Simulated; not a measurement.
# Cu started in the widest void in zincblende ZnSe, 65 atoms, charge +1, part 2 of 2

PAW.

### Step 5. Single point with HSE06

Contents of in.yaml:

```yaml
crystal:
  lattice:
    - [11.266746, 0.000000, 0.000000]
    - [0.000000, 11.266746, 0.000000]
    - [0.000000, 0.000000, 11.266746]
  atoms:
    - { symbol: Zn, position: [0.000046, 0.999403, 0.998860] }
    - { symbol: Zn, position: [0.999881, 0.999429, 0.499049] }
    - { symbol: Zn, position: [0.000959, 0.498007, 0.000791] }
    - { symbol: Zn, position: [0.000108, 0.499776, 0.498928] }
    - { symbol: Zn, position: [0.499029, 0.999333, 0.000731] }
    - { symbol: Zn, position: [0.500691, 0.000549, 0.497928] }
    - { symbol: Zn, position: [0.492529, 0.490973, 0.008721] }
    - { symbol: Zn, position: [0.498696, 0.497781, 0.499509] }
    - { symbol: Zn, position: [0.247733, 0.246779, 0.998116] }
    - { symbol: Zn, position: [0.248974, 0.248550, 0.499077] }
    - { symbol: Zn, position: [0.250539, 0.750645, 0.001194] }
    - { symbol: Zn, position: [0.247682, 0.747567, 0.497277] }
    - { symbol: Zn, position: [0.751268, 0.249364, 0.001047] }
    - { symbol: Zn, position: [0.748584, 0.247900, 0.498445] }
    - { symbol: Zn, position: [0.754306, 0.752319, 0.002905] }
    - { symbol: Zn, position: [0.751268, 0.750506, 0.499937] }
    - { symbol: Zn, position: [0.249062, 0.999295, 0.249826] }
    - { symbol: Zn, position: [0.247709, 0.001072, 0.750592] }
    - { symbol: Zn, position: [0.247756, 0.500048, 0.251564] }
    - { symbol: Zn, position: [0.250002, 0.497391, 0.747942] }
    - { symbol: Zn, position: [0.748922, 0.999832, 0.250373] }
    - { symbol: Zn, position: [0.751152, 0.999353, 0.748382] }
    - { symbol: Zn, position: [0.751155, 0.497832, 0.249933] }
    - { symbol: Zn, position: [0.755975, 0.494971, 0.745550] }
    - { symbol: Zn, position: [0.999887, 0.248514, 0.249964] }
    - { symbol: Zn, position: [0.000078, 0.248406, 0.750310] }
    - { symbol: Zn, position: [0.000016, 0.748325, 0.249923] }
    - { symbol: Zn, position: [0.000958, 0.750236, 0.748566] }
    - { symbol: Zn, position: [0.500662, 0.247451, 0.251020] }
    - { symbol: Zn, position: [0.498698, 0.248940, 0.748343] }
    - { symbol: Zn, position: [0.499027, 0.750176, 0.249911] }
    - { symbol: Zn, position: [0.492308, 0.758310, 0.741386] }
    - { symbol: Se, position: [0.123801, 0.123236, 0.124429] }
    - { symbol: Se, position: [0.123728, 0.124269, 0.624143] }
    - { symbol: Se, position: [0.125016, 0.624199, 0.123931] }
    - { symbol: Se, position: [0.124698, 0.623455, 0.624707] }
    - { symbol: Se, position: [0.624687, 0.124091, 0.123803] }
    - { symbol: Se, position: [0.624396, 0.123640, 0.624877] }
    - { symbol: Se, position: [0.624275, 0.623340, 0.123220] }
    - { symbol: Se, position: [0.623843, 0.624210, 0.625896] }
    - { symbol: Se, position: [0.369701, 0.369453, 0.128213] }
    - { symbol: Se, position: [0.374258, 0.373024, 0.623586] }
    - { symbol: Se, position: [0.374847, 0.874506, 0.125068] }
    - { symbol: Se, position: [0.369602, 0.877795, 0.619869] }
    - { symbol: Se, position: [0.875338, 0.373918, 0.124710] }
    - { symbol: Se, position: [0.875840, 0.371596, 0.622113] }
    - { symbol: Se, position: [0.875621, 0.875413, 0.125930] }
    - { symbol: Se, position: [0.875355, 0.874162, 0.624469] }
    - { symbol: Se, position: [0.373973, 0.123740, 0.374233] }
    - { symbol: Se, position: [0.375224, 0.123666, 0.874199] }
    - { symbol: Se, position: [0.375221, 0.623646, 0.374230] }
    - { symbol: Se, position: [0.376364, 0.623540, 0.874045] }
    - { symbol: Se, position: [0.874310, 0.123734, 0.374269] }
    - { symbol: Se, position: [0.873845, 0.123968, 0.874508] }
    - { symbol: Se, position: [0.873846, 0.623976, 0.374526] }
    - { symbol: Se, position: [0.875063, 0.623933, 0.874486] }
    - { symbol: Se, position: [0.123754, 0.373617, 0.374778] }
    - { symbol: Se, position: [0.124693, 0.374158, 0.873995] }
    - { symbol: Se, position: [0.123775, 0.873900, 0.373746] }
    - { symbol: Se, position: [0.125025, 0.873389, 0.874738] }
    - { symbol: Se, position: [0.624384, 0.374324, 0.374193] }
    - { symbol: Se, position: [0.623879, 0.375313, 0.874728] }
    - { symbol: Se, position: [0.624699, 0.873261, 0.374645] }
    - { symbol: Se, position: [0.624241, 0.872614, 0.873857] }
    - { symbol: Cu, position: [0.611781, 0.621256, 0.871379] }
  symmetry: { detect: false }
kpoints:
  mp_grid: { grid: [1, 1, 1], shift: [0.25, 0.25, 0.25] }
hamiltonian:
  xc: hse06
total_charge: 1
scf:
  occupations: { method: fermi_dirac, width: 0.01 }
output:
  forces: true
  eigenvalues: true
  populations: true
  charged_corrections: { epsilon: 8.6 }
  eigenstates: { kpoints: [[0.25, 0.25, 0.25]], e_range: [-6.0, 6.0], localisation: true }
```

On the command line:

```console
$ dft run in.yaml --threads 8 --pin off --max-ram 118750MiB --runs-dir r --events-out ev --progress --plain --backend cuda --devices 0, --max-vram 170GiB
```

From the report of the run (the log itself wasn't saved):

| item | value |
| --- | --- |
| plane waves | 28017 |
| k points | 1 |
| bands | 549 |
| electrons | 914 |
| SCF iterations | 22 |
| outer exchange loops | 2 |
| free energy (eV) | -287948.1657 |
| E at zero smearing (eV) | -287948.1657 |
| Fermi energy (eV) | 8.070 |
| largest force (eV/Å) | 0.189 on atom 24 |
| monopole term (eV) | 0.211 |

Run time: 44 s. Hardware: 1 × NVIDIA GB200 with 8 threads of Arm Neoverse-V2, shared host; peak host memory 5.4 GiB.

Top filled level 6.384 eV, lowest empty level 9.750 eV: 3.37 eV apart at the single k point (¼, ¼, ¼).

Frontier states and how far they spread:

| level (eV) | spin | filling | atoms sharing it | main element | its share | largest atom |
| --- | --- | --- | --- | --- | --- | --- |
| -0.56 | both | 2.00 | 43.2 | Se | 0.71 | – |
| -0.39 | both | 2.00 | 42.3 | Se | 0.77 | – |
| -0.33 | both | 2.00 | 35.2 | Se | 0.71 | – |
| -0.32 | both | 2.00 | 35.1 | Se | 0.71 | – |
| 0.00 | both | 2.00 | 48.4 | Se | 0.78 | – |
| 0.00 | both | 2.00 | 48.4 | Se | 0.78 | – |
| 3.37 | both | 0.00 | 25.9 | Se | 0.43 | Cu65 (0.15) |
| 3.81 | both | 0.00 | 42.3 | Zn | 0.51 | – |

### Step 6. Summary of results

The summary covers parts 1 to 2.

```
                   level         time  top filled to lowest empty (eV)
      PBEsol, relaxation  6.5 s (GPU)                             2.26
                   HSE06   44 s (GPU)                             3.48
HSE06, at the band's top   44 s (GPU)                             3.37
```

```
                   quantity                             value
                 relaxation  5 recorded steps, 0.66 eV gained
              largest shift                     0.17 Å (Zn11)
barrier forwards, backwards                     0.25, 0.25 eV
                       jump                      Cu by 3.95 Å
            band iterations                                13
    top less start by HSE06                           0.28 eV
```

**What this shows.** Relaxation gains 0.66 eV, with shifts up to 0.17 Å (Zn11). The PBEsol barrier is 0.25 eV forwards and 0.25 eV back, about 10 times kT at 300 K, without charge corrections. The cell's size and k points aren't converged for it. The top is a first-order saddle. On the same two geometries HSE06 gives 0.28 eV. At the same k points, PBEsol gives a spacing 1.22 eV smaller than the 3.48 eV of HSE06. In a defect cell this spacing can involve defect levels, so it need not be the gap. No spin–orbit coupling is included; with elements this heavy it would shift the edges.
